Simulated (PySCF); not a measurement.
# C₅H₅FO: spin-spin couplings at several levels of theory, part 3 of 4

PySCF 2.14.0. Atoms count from 0. Earlier steps stand in the parts before.

## (8) Indirect couplings: B97-2/pcJ-1

The job: settings as JSON, then the geometry in Å.

```
{"job": {"kind": "j", "xc": "B97-2", "basis": "pcJ-1"}, "charge": 0, "multiplicity": 1}
F     -0.691700    -0.308475     2.097069
C     -0.754239    -0.518414     0.714205
C      0.524958    -1.119578     0.246092
C      1.381504    -0.450459    -0.534723
O      1.144711     0.778761    -1.042254
C     -0.045932     1.345856    -0.751240
C     -0.981588     0.779002     0.020153
H     -1.605257    -1.208248     0.573363
H      0.801304    -2.116092     0.595591
H      2.347864    -0.837819    -0.861378
H     -0.158349     2.313225    -1.243434
H     -1.921791     1.310243     0.179412
```

Method: B97-2/pcJ-1 indirect spin-spin coupling, non-relativistic, gas phase.

The program printed:

```text
coarse grid: 10704 points
cycle   1  E = -368.3133131909  dE =  1.139e+00  |g| = 6.677e-01  |ddm| = 3.045e+00
cycle   2  E = -368.2480880230  dE =  6.523e-02  |g| = 9.462e-01  |ddm| = 1.190e+00
cycle   3  E = -368.3886792419  dE = -1.406e-01  |g| = 8.778e-02  |ddm| = 7.697e-01
cycle   4  E = -368.3898666392  dE = -1.187e-03  |g| = 4.029e-02  |ddm| = 9.850e-02
cycle   5  E = -368.3901756159  dE = -3.090e-04  |g| = 9.120e-03  |ddm| = 3.888e-02
cycle   6  E = -368.3901857047  dE = -1.009e-05  |g| = 4.602e-03  |ddm| = 7.484e-03
cycle   7  E = -368.3901892824  dE = -3.578e-06  |g| = 9.937e-04  |ddm| = 3.455e-03
final grid: 105712 points
cycle   8  E = -368.4402532365  dE = -1.879e-04  |g| = 1.081e-02  |ddm| = 2.509e-02
cycle   9  E = -368.4402189726  dE =  3.426e-05  |g| = 1.681e-02  |ddm| = 1.753e-02
cycle  10  E = -368.4402669204  dE = -4.795e-05  |g| = 2.554e-03  |ddm| = 1.369e-02
cycle  11  E = -368.4402682205  dE = -1.300e-06  |g| = 1.208e-03  |ddm| = 2.726e-03
cycle  12  E = -368.4402685054  dE = -2.848e-07  |g| = 1.206e-04  |ddm| = 8.798e-04
cycle  13  E = -368.4402685084  dE = -2.970e-09  |g| = 3.057e-05  |ddm| = 1.246e-04
cycle  14  E = -368.4402685086  dE = -2.002e-10  |g| = 6.011e-06  |ddm| = 2.854e-05
converged SCF energy = -368.4402685086

Indirect spin-spin couplings (Hz)
  i      j    bonds     total        FC       PSO       DSO        SD
  0 F    1 C    1   -218.240  -265.660    25.804     0.874    20.741
  0 F    2 C    2     21.299    20.585    -0.269     0.051     0.932
  0 F    3 C    3      3.194     4.715    -0.927    -0.181    -0.413
  0 F    4 O    4     -7.979    -6.603     0.274     0.119    -1.770
  0 F    5 C    3      3.100     4.657    -0.951    -0.182    -0.424
  0 F    6 C    2     21.226    20.417    -0.229     0.048     0.990
  0 F    7 H    2     58.096    55.608     7.206    -0.802    -3.916
  0 F    8 H    3      1.955    -0.121     2.169    -0.412     0.320
  0 F    9 H    4     -3.277    -3.859     1.199    -1.245     0.627
  0 F   10 H    4     -3.249    -3.832     1.199    -1.248     0.631
  0 F   11 H    3      1.783    -0.301     2.191    -0.432     0.325
  1 C    2 C    1     47.616    48.983    -1.673     0.306         -
  1 C    3 C    2     -1.218    -1.329     0.087     0.024         -
  1 C    4 O    3     -3.127    -3.221     0.093     0.001         -
  1 C    5 C    2     -1.212    -1.326     0.089     0.025         -
  1 C    6 C    1     47.671    49.038    -1.672     0.306         -
  1 C    7 H    1    150.497   149.794    -0.561     1.264         -
  1 C    8 H    2      0.227     0.473    -0.142    -0.104         -
  1 C    9 H    3      6.017     6.064     0.371    -0.418         -
  1 C   10 H    3      6.020     6.067     0.372    -0.418         -
  1 C   11 H    2      0.313     0.561    -0.142    -0.105         -
  2 C    3 C    1     77.862    86.318    -8.720     0.264         -
  2 C    4 O    2      4.314     1.954     2.337     0.022         -
  2 C    5 C    3      7.047     7.055    -0.017     0.009         -
  2 C    6 C    2      0.092    -0.399     0.451     0.040         -
  2 C    7 H    2     -3.456    -3.290    -0.143    -0.023         -
  2 C    8 H    1    158.720   157.477     0.280     0.963         -
  2 C    9 H    2      7.379     8.587    -0.804    -0.404         -
  2 C   10 H    4     -0.884    -0.759     0.341    -0.466         -
  2 C   11 H    3      5.545     5.527     0.466    -0.448         -
  3 C    4 O    1     25.688    21.116     4.708    -0.137         -
  3 C    5 C    2     -3.283    -2.802    -0.437    -0.045         -
  3 C    6 C    3      7.039     7.047    -0.017     0.008         -
  3 C    7 H    3      5.069     5.080     0.344    -0.354         -
  3 C    8 H    2      6.503     8.031    -1.272    -0.256         -
  3 C    9 H    1    184.683   183.981    -0.318     1.020         -
  3 C   10 H    3      7.239     7.436     0.450    -0.647         -
  4 O    5 C    1     25.696    21.109     4.724    -0.137         -
  4 O    6 C    2      4.323     1.957     2.343     0.022         -
  4 O    7 H    4     -0.927    -1.072    -0.057     0.201         -
  4 O    8 H    3     -2.536    -3.174     0.346     0.292         -
  4 O    9 H    2    -21.935   -22.370     0.329     0.106         -
  4 O   10 H    2    -21.949   -22.386     0.331     0.106         -
  4 O   11 H    3     -2.526    -3.165     0.348     0.292         -
  5 C    6 C    1     77.750    86.209    -8.723     0.264         -
  5 C    7 H    3      5.051     5.060     0.344    -0.353         -
  5 C    9 H    3      7.227     7.424     0.450    -0.647         -
  5 C   10 H    1    184.609   183.906    -0.317     1.020         -
  5 C   11 H    2      6.469     7.999    -1.276    -0.255         -
  6 C    7 H    2     -3.514    -3.347    -0.146    -0.021         -
  6 C    8 H    3      5.528     5.510     0.466    -0.448         -
  6 C    9 H    4     -0.887    -0.762     0.341    -0.466         -
  6 C   10 H    2      7.370     8.579    -0.806    -0.404         -
  6 C   11 H    1    158.762   157.519     0.282     0.961         -
  7 H    8 H    3      4.441     4.483     0.279    -0.321         -
  7 H    9 H    4     -0.494    -0.398     1.608    -1.703         -
  7 H   10 H    4     -0.490    -0.396     1.605    -1.700         -
  7 H   11 H    3      4.485     4.527     0.265    -0.307         -
  8 H    9 H    3      6.365     6.641     0.143    -0.418         -
  8 H   10 H    5      0.473     0.635     1.796    -1.959         -
  8 H   11 H    4      2.101     2.196     1.848    -1.943         -
  9 H   11 H    5      0.478     0.640     1.796    -1.958         -
 10 H   11 H    3      6.364     6.640     0.138    -0.414         -
```

Run time: 40 s. Hardware: 1 thread of Arm Neoverse V1, shared host; peak memory 0.95 GiB.

Key values: J(F0,C1) -218.2 Hz, J(C3,H9) 184.6 Hz, J(C2,H8) 158.7 Hz (means over like pairs).

## (9) Indirect couplings: CAM-B3LYP/pcJ-1

The job, as its differences from that of step 8:

```diff
@@ -1,2 +1,2 @@
-{"job": {"kind": "j", "xc": "B97-2", "basis": "pcJ-1"}, "charge": 0, "multiplicity": 1}
+{"job": {"kind": "j", "xc": "CAM-B3LYP", "basis": "pcJ-1"}, "charge": 0, "multiplicity": 1}
 F     -0.691700    -0.308475     2.097069
```

With the program's defaults for keys left out, this is: CAM-B3LYP/pcJ-1 indirect spin-spin coupling, non-relativistic, gas phase.

The program printed:

```text
coarse grid: 10704 points
cycle   1  E = -368.2557294721  dE =  1.339e+00  |g| = 6.985e-01  |ddm| = 3.023e+00
cycle   2  E = -368.2380979782  dE =  1.763e-02  |g| = 8.469e-01  |ddm| = 1.003e+00
cycle   3  E = -368.3410353969  dE = -1.029e-01  |g| = 6.916e-02  |ddm| = 5.757e-01
cycle   4  E = -368.3415975947  dE = -5.622e-04  |g| = 3.909e-02  |ddm| = 6.332e-02
cycle   5  E = -368.3419033588  dE = -3.058e-04  |g| = 1.173e-02  |ddm| = 3.485e-02
cycle   6  E = -368.3419319029  dE = -2.854e-05  |g| = 4.391e-03  |ddm| = 1.288e-02
cycle   7  E = -368.3419359460  dE = -4.043e-06  |g| = 1.022e-03  |ddm| = 3.479e-03
final grid: 105712 points
cycle   8  E = -368.4130955568  dE = -1.566e-04  |g| = 5.057e-03  |ddm| = 1.211e-02
cycle   9  E = -368.4130946850  dE =  8.717e-07  |g| = 5.464e-03  |ddm| = 7.005e-03
cycle  10  E = -368.4130990614  dE = -4.376e-06  |g| = 6.919e-04  |ddm| = 3.591e-03
cycle  11  E = -368.4130991133  dE = -5.188e-08  |g| = 2.709e-04  |ddm| = 6.387e-04
cycle  12  E = -368.4130991287  dE = -1.543e-08  |g| = 6.895e-05  |ddm| = 2.426e-04
cycle  13  E = -368.4130991297  dE = -9.073e-10  |g| = 2.513e-05  |ddm| = 6.345e-05
converged SCF energy = -368.4130991297

Indirect spin-spin couplings (Hz)
  i      j    bonds     total        FC       PSO       DSO        SD
  0 F    1 C    1   -212.264  -266.868    30.210     0.875    23.520
  0 F    2 C    2     22.990    22.293    -0.193     0.051     0.839
  0 F    3 C    3      3.254     4.655    -0.892    -0.181    -0.327
  0 F    4 O    4     -9.619    -8.288     0.373     0.119    -1.824
  0 F    5 C    3      3.153     4.595    -0.918    -0.182    -0.342
  0 F    6 C    2     22.920    22.120    -0.150     0.048     0.902
  0 F    7 H    2     62.436    60.148     7.291    -0.803    -4.200
  0 F    8 H    3      3.279     1.160     2.164    -0.412     0.367
  0 F    9 H    4     -4.026    -4.695     1.239    -1.245     0.675
  0 F   10 H    4     -3.985    -4.655     1.239    -1.248     0.679
  0 F   11 H    3      3.079     0.955     2.186    -0.432     0.369
  1 C    2 C    1     50.129    51.454    -1.629     0.305         -
  1 C    3 C    2     -0.860    -0.978     0.095     0.024         -
  1 C    4 O    3     -3.100    -3.191     0.090     0.001         -
  1 C    5 C    2     -0.853    -0.975     0.098     0.024         -
  1 C    6 C    1     50.194    51.517    -1.628     0.305         -
  1 C    7 H    1    163.305   162.580    -0.529     1.253         -
  1 C    8 H    2      0.501     0.745    -0.139    -0.105         -
  1 C    9 H    3      6.391     6.440     0.370    -0.419         -
  1 C   10 H    3      6.395     6.444     0.370    -0.419         -
  1 C   11 H    2      0.590     0.836    -0.139    -0.107         -
  2 C    3 C    1     80.494    89.767    -9.535     0.261         -
  2 C    4 O    2      4.157     1.654     2.481     0.022         -
  2 C    5 C    3      7.188     7.195    -0.016     0.009         -
  2 C    6 C    2      0.009    -0.489     0.458     0.040         -
  2 C    7 H    2     -3.618    -3.454    -0.140    -0.023         -
  2 C    8 H    1    172.529   171.288     0.285     0.957         -
  2 C    9 H    2      8.271     9.512    -0.834    -0.406         -
  2 C   10 H    4     -0.858    -0.725     0.333    -0.466         -
  2 C   11 H    3      5.909     5.902     0.455    -0.448         -
  3 C    4 O    1     25.604    20.950     4.791    -0.137         -
  3 C    5 C    2     -3.107    -2.611    -0.451    -0.045         -
  3 C    6 C    3      7.180     7.188    -0.016     0.008         -
  3 C    7 H    3      5.259     5.275     0.339    -0.355         -
  3 C    8 H    2      7.166     8.770    -1.346    -0.258         -
  3 C    9 H    1    200.189   199.507    -0.327     1.010         -
  3 C   10 H    3      7.295     7.497     0.445    -0.647         -
  4 O    5 C    1     25.605    20.934     4.808    -0.137         -
  4 O    6 C    2      4.167     1.657     2.487     0.022         -
  4 O    7 H    4     -1.175    -1.323    -0.053     0.201         -
  4 O    8 H    3     -2.594    -3.227     0.342     0.292         -
  4 O    9 H    2    -23.854   -24.266     0.306     0.106         -
  4 O   10 H    2    -23.871   -24.284     0.307     0.106         -
  4 O   11 H    3     -2.583    -3.218     0.343     0.292         -
  5 C    6 C    1     80.369    89.645    -9.538     0.261         -
  5 C    7 H    3      5.238     5.252     0.340    -0.354         -
  5 C    9 H    3      7.283     7.486     0.445    -0.647         -
  5 C   10 H    1    200.108   199.425    -0.327     1.010         -
  5 C   11 H    2      7.129     8.736    -1.350    -0.257         -
  6 C    7 H    2     -3.682    -3.517    -0.144    -0.021         -
  6 C    8 H    3      5.892     5.884     0.456    -0.448         -
  6 C    9 H    4     -0.862    -0.728     0.333    -0.466         -
  6 C   10 H    2      8.262     9.503    -0.835    -0.405         -
  6 C   11 H    1    172.580   171.337     0.288     0.955         -
  7 H    8 H    3      5.113     5.152     0.281    -0.320         -
  7 H    9 H    4     -0.718    -0.619     1.605    -1.703         -
  7 H   10 H    4     -0.714    -0.615     1.601    -1.700         -
  7 H   11 H    3      5.159     5.199     0.267    -0.306         -
  8 H    9 H    3      7.721     7.996     0.143    -0.417         -
  8 H   10 H    5      0.439     0.604     1.793    -1.958         -
  8 H   11 H    4      2.348     2.446     1.845    -1.943         -
  9 H   10 H    4      0.205     0.322     2.000    -2.118         -
  9 H   11 H    5      0.444     0.610     1.793    -1.958         -
 10 H   11 H    3      7.719     7.994     0.138    -0.413         -
```

It took 56 s on 1 thread of Arm Neoverse V1, shared host; peak memory 1.1 GiB.

In short: J(F0,C1) -212.3 Hz, J(C3,H9) 200.1 Hz, J(C2,H8) 172.6 Hz (means over like pairs).

## (10) Spin-spin couplings: BHandHLYP/pcJ-1

The job, as its differences from that of step 9:

```diff
@@ -1,2 +1,2 @@
-{"job": {"kind": "j", "xc": "CAM-B3LYP", "basis": "pcJ-1"}, "charge": 0, "multiplicity": 1}
+{"job": {"kind": "j", "xc": "BHandHLYP", "basis": "pcJ-1"}, "charge": 0, "multiplicity": 1}
 F     -0.691700    -0.308475     2.097069
```

With the program's defaults for keys left out, this is: BHandHLYP/pcJ-1 indirect spin-spin coupling, non-relativistic, gas phase.

The program printed:

```text
coarse grid: 10704 points
cycle   1  E = -368.2365962960  dE =  1.383e+00  |g| = 6.546e-01  |ddm| = 3.003e+00
cycle   2  E = -368.2469870989  dE = -1.039e-02  |g| = 6.886e-01  |ddm| = 8.618e-01
cycle   3  E = -368.3171794159  dE = -7.019e-02  |g| = 6.008e-02  |ddm| = 4.874e-01
cycle   4  E = -368.3176974793  dE = -5.181e-04  |g| = 2.974e-02  |ddm| = 5.394e-02
cycle   5  E = -368.3178725912  dE = -1.751e-04  |g| = 9.514e-03  |ddm| = 2.887e-02
cycle   6  E = -368.3178914666  dE = -1.888e-05  |g| = 3.395e-03  |ddm| = 1.016e-02
cycle   7  E = -368.3178943091  dE = -2.843e-06  |g| = 8.633e-04  |ddm| = 3.079e-03
final grid: 105712 points
cycle   8  E = -368.3638829480  dE = -7.043e-05  |g| = 3.358e-03  |ddm| = 1.066e-02
cycle   9  E = -368.3638830820  dE = -1.339e-07  |g| = 3.390e-03  |ddm| = 4.994e-03
cycle  10  E = -368.3638849003  dE = -1.818e-06  |g| = 3.342e-04  |ddm| = 2.306e-03
cycle  11  E = -368.3638849141  dE = -1.380e-08  |g| = 1.526e-04  |ddm| = 3.609e-04
cycle  12  E = -368.3638849191  dE = -5.024e-09  |g| = 2.709e-05  |ddm| = 1.378e-04
cycle  13  E = -368.3638849192  dE = -1.206e-10  |g| = 2.077e-05  |ddm| = 3.804e-05
converged SCF energy = -368.3638849192

Indirect spin-spin couplings (Hz)
  i      j    bonds     total        FC       PSO       DSO        SD
  0 F    1 C    1   -186.514  -240.528    29.377     0.876    23.761
  0 F    2 C    2     23.143    22.836    -0.197     0.051     0.454
  0 F    3 C    3      9.651    10.670    -0.823    -0.181    -0.014
  0 F    4 O    4    -14.821   -13.282     0.327     0.119    -1.985
  0 F    5 C    3      9.498    10.563    -0.849    -0.182    -0.034
  0 F    6 C    2     23.131    22.720    -0.156     0.048     0.519
  0 F    7 H    2     67.032    65.118     7.142    -0.811    -4.417
  0 F    8 H    3      4.877     2.727     2.107    -0.416     0.459
  0 F    9 H    4     -6.578    -7.336     1.231    -1.246     0.773
  0 F   10 H    4     -6.514    -7.275     1.231    -1.250     0.779
  0 F   11 H    3      4.654     2.503     2.129    -0.436     0.458
  1 C    2 C    1     60.367    61.653    -1.591     0.304         -
  1 C    3 C    2     -2.488    -2.590     0.078     0.024         -
  1 C    4 O    3     -2.573    -2.664     0.090     0.001         -
  1 C    5 C    2     -2.485    -2.590     0.081     0.024         -
  1 C    6 C    1     60.443    61.729    -1.590     0.304         -
  1 C    7 H    1    178.589   177.867    -0.518     1.240         -
  1 C    8 H    2     -0.653    -0.420    -0.127    -0.106         -
  1 C    9 H    3      7.624     7.675     0.368    -0.419         -
  1 C   10 H    3      7.630     7.680     0.369    -0.419         -
  1 C   11 H    2     -0.562    -0.327    -0.127    -0.108         -
  2 C    3 C    1     94.124   103.378    -9.514     0.259         -
  2 C    4 O    2      3.089     0.629     2.438     0.022         -
  2 C    5 C    3      6.652     6.678    -0.034     0.009         -
  2 C    6 C    2     -0.851    -1.290     0.399     0.040         -
  2 C    7 H    2     -6.083    -5.925    -0.132    -0.026         -
  2 C    8 H    1    187.890   186.679     0.266     0.945         -
  2 C    9 H    2      5.023     6.269    -0.838    -0.408         -
  2 C   10 H    4     -0.979    -0.844     0.331    -0.467         -
  2 C   11 H    3      6.183     6.186     0.445    -0.448         -
  3 C    4 O    1     21.262    16.531     4.867    -0.137         -
  3 C    5 C    2     -3.901    -3.421    -0.435    -0.045         -
  3 C    6 C    3      6.648     6.675    -0.035     0.008         -
  3 C    7 H    3      6.749     6.765     0.340    -0.356         -
  3 C    8 H    2      3.197     4.819    -1.362    -0.260         -
  3 C    9 H    1    217.270   216.605    -0.329     0.994         -
  3 C   10 H    3      7.646     7.845     0.449    -0.648         -
  4 O    5 C    1     21.263    16.515     4.884    -0.137         -
  4 O    6 C    2      3.096     0.629     2.444     0.022         -
  4 O    7 H    4     -1.838    -1.980    -0.060     0.202         -
  4 O    8 H    3     -2.550    -3.177     0.335     0.292         -
  4 O    9 H    2    -23.853   -24.258     0.300     0.106         -
  4 O   10 H    2    -23.870   -24.277     0.301     0.106         -
  4 O   11 H    3     -2.537    -3.165     0.336     0.292         -
  5 C    6 C    1     93.994   103.252    -9.517     0.259         -
  5 C    7 H    3      6.721     6.735     0.341    -0.355         -
  5 C    9 H    3      7.634     7.833     0.449    -0.648         -
  5 C   10 H    1    217.183   216.519    -0.329     0.994         -
  5 C   11 H    2      3.162     4.787    -1.366    -0.259         -
  6 C    7 H    2     -6.150    -5.991    -0.135    -0.023         -
  6 C    8 H    3      6.163     6.167     0.445    -0.449         -
  6 C    9 H    4     -0.984    -0.848     0.331    -0.467         -
  6 C   10 H    2      5.016     6.262    -0.839    -0.408         -
  6 C   11 H    1    187.945   186.732     0.269     0.944         -
  7 H    8 H    3      5.702     5.739     0.290    -0.328         -
  7 H    9 H    4     -1.268    -1.166     1.605    -1.707         -
  7 H   10 H    4     -1.261    -1.160     1.602    -1.703         -
  7 H   11 H    3      5.748     5.786     0.276    -0.314         -
  8 H    9 H    3      9.033     9.310     0.150    -0.427         -
  8 H   10 H    5      0.426     0.594     1.793    -1.961         -
  8 H   11 H    4      2.555     2.655     1.846    -1.946         -
  9 H   10 H    4      0.255     0.372     2.005    -2.122         -
  9 H   11 H    5      0.433     0.601     1.793    -1.960         -
 10 H   11 H    3      9.030     9.308     0.144    -0.422         -
```

Run time: 43 s. Hardware: 1 thread of Arm Neoverse V1, shared host; peak memory 1 GiB.

In short: J(C3,H9) 217.2 Hz, J(C2,H8) 187.9 Hz, J(F0,C1) -186.5 Hz (means over like pairs).

[end of part 3 of 4]
